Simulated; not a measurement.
# Rb on Al (Aluminum) (111)

One table from this session's results is given with a row withheld; the runs are named, their logs left out.

Program: an electronic-structure code. Level of theory: DFT PBE, scalar-relativistic, plane waves, PAW. These are calculated values, not measurements.

1 further run of the same task is left out (set aside as unsound or not needed).

## Starting point

It takes space group Fm-3m (No. 225, cubic). The conventional cell has a = 4.041 Å, b = 4.041 Å, c = 4.041 Å, α = 90.00°, β = 90.00°, γ = 90.00°. Al (site symmetry m-3m) has 12 Al at 2.86 Å as nearest neighbours.

Structure file:

```cif
data_structure
_symmetry_space_group_name_H-M 'P 1'
_symmetry_Int_Tables_number 1
_cell_length_a 2.8577
_cell_length_b 2.8577
_cell_length_c 2.8577
_cell_angle_alpha 60.000
_cell_angle_beta 60.000
_cell_angle_gamma 60.000
_cell_volume 16.50
loop_
_atom_site_label
_atom_site_type_symbol
_atom_site_fract_x
_atom_site_fract_y
_atom_site_fract_z
_atom_site_occupancy
Al1 Al 0.00000 0.00000 0.00000 1
```

It is the result of an earlier relaxation at this level (volume 16.50 Å³/atom; gap on the mesh: none (metal)).

A (111) slab, 7.0 Å thick as cut, with 17 Å of vacuum; its outer planes are Al (top) and Al (bottom).

The slab as cut. Layers, bottom to top:

| plane | atoms per cell | height over the lowest (Å) |
| --- | --- | --- |
| 1 | Al3 | 0.00 |
| 2 | Al3 | 2.33 |
| 3 | Al3 | 4.67 |
| 4 | Al3 | 7.00 |

Set-up of the first run:

Miller indices refer to the conventional cell of the relaxed bulk, Fm-3m (No. 225): a = 4.041 Å, b = 4.041 Å, c = 4.041 Å, α = 90.00°, β = 90.00°, γ = 90.00°.

input.yaml reads:

```yaml
crystal:
  lattice:
    - [4.9497535017, 0.0, 0.0]
    - [-2.4748767509, 4.286612275, 0.0]
    - [0.0, 0.0, 24.0000085326]
  atoms:
    - { symbol: Al, position: [0.0, 0.3333333333, 0.3541665408] }
    - { symbol: Al, position: [0.3333333333, 0.0, 0.3541665408] }
    - { symbol: Al, position: [0.6666666667, 0.6666666667, 0.3541665408] }
    - { symbol: Al, position: [0.3333333333, 0.3333333333, 0.4513888469] }
    - { symbol: Al, position: [0.6666666667, 0.0, 0.4513888469] }
    - { symbol: Al, position: [0.0, 0.6666666667, 0.4513888469] }
    - { symbol: Al, position: [0.6666666667, 0.3333333333, 0.5486111531] }
    - { symbol: Al, position: [0.0, 0.0, 0.5486111531] }
    - { symbol: Al, position: [0.3333333333, 0.6666666667, 0.5486111531] }
    - { symbol: Al, position: [0.0, 0.3333333333, 0.6458334592] }
    - { symbol: Al, position: [0.3333333333, 0.0, 0.6458334592] }
    - { symbol: Al, position: [0.6666666667, 0.6666666667, 0.6458334592] }
basis:
  ecutwfc: 420
kpoints:
  mp_grid: { grid: [6, 6, 1] }
hamiltonian:
  xc: pbe
scf:
  occupations: { method: gaussian, width: 0.1 }
output:
  forces: true
  eigenvalues: true
relax:
  adjacent_minimum: "off"
  f_tol: 0.03
  max_steps: 70
  constraints: [{ sites: [0, 1, 2, 3, 4, 5] }]
efield:
  axis: 3
  dipole_correction: true
```

Launch:

```sh
$ dft run input.yaml --threads 1 --pin off --max-ram 2560MiB --backend cpu --events-out ev --progress --plain --runs-dir out
```

Steps of the session up to this table: The clean surface, relaxed; Rb at the top (Al) site; Start: Rb, hollow (nearest Al); Rb put at a bridge (Al-Al) site.

One of the session's tables, all rows but one given; the rest of the session is left out.

It belongs to the step «Rb: energies by site». 

| start | height (Å) | Δφ, top (eV) | Δ dipole (e·Å) |
| --- | --- | --- | --- |
| top (Al) at (0.33, 0.00) | 3.07 | -1.82 | +0.216 |
| hollow (nearest Al) at (0.00, 0.67) | 3.30 | -1.69 | +0.205 |
| bridge (Al-Al) at (0.00, 0.83) | 3.17 | -1.73 | +0.209 |
| hollow (nearest Al) at (0.33, 0.67) | ? | ? | ? |

**Question.** Estimate the row for hollow (nearest Al) at (0.33, 0.67).

As computed: height (Å): 3.29; Δφ, top (eV): -1.71; Δ dipole (e·Å): +0.207. In the column «height (Å)» it lies between bridge (Al-Al) at (0.00, 0.83) (3.17) and hollow (nearest Al) at (0.00, 0.67) (3.30).

Limits of these values: A start on a symmetric site keeps its symmetry, so an end may be a saddle point and not a minimum. In some runs the vacuum holds more charge than the dipole correction wants, so vacuum levels can be off. Warnings in the runs' records: vacuum density over bound, xc potential rough in thin density.

Wall time of the runs, where recorded: PBE cell relaxation, 4.7 s on one thread of Arm Neoverse V2; PBE relaxation (5 runs, 12 to 13 atoms), 36 s to 1.9 min each on one thread of Intel Xeon Platinum 8259CL (Skylake/Cascade Lake). Each time covers all that its run computed. The hosts were shared, so the times are rough. The program was a development build.
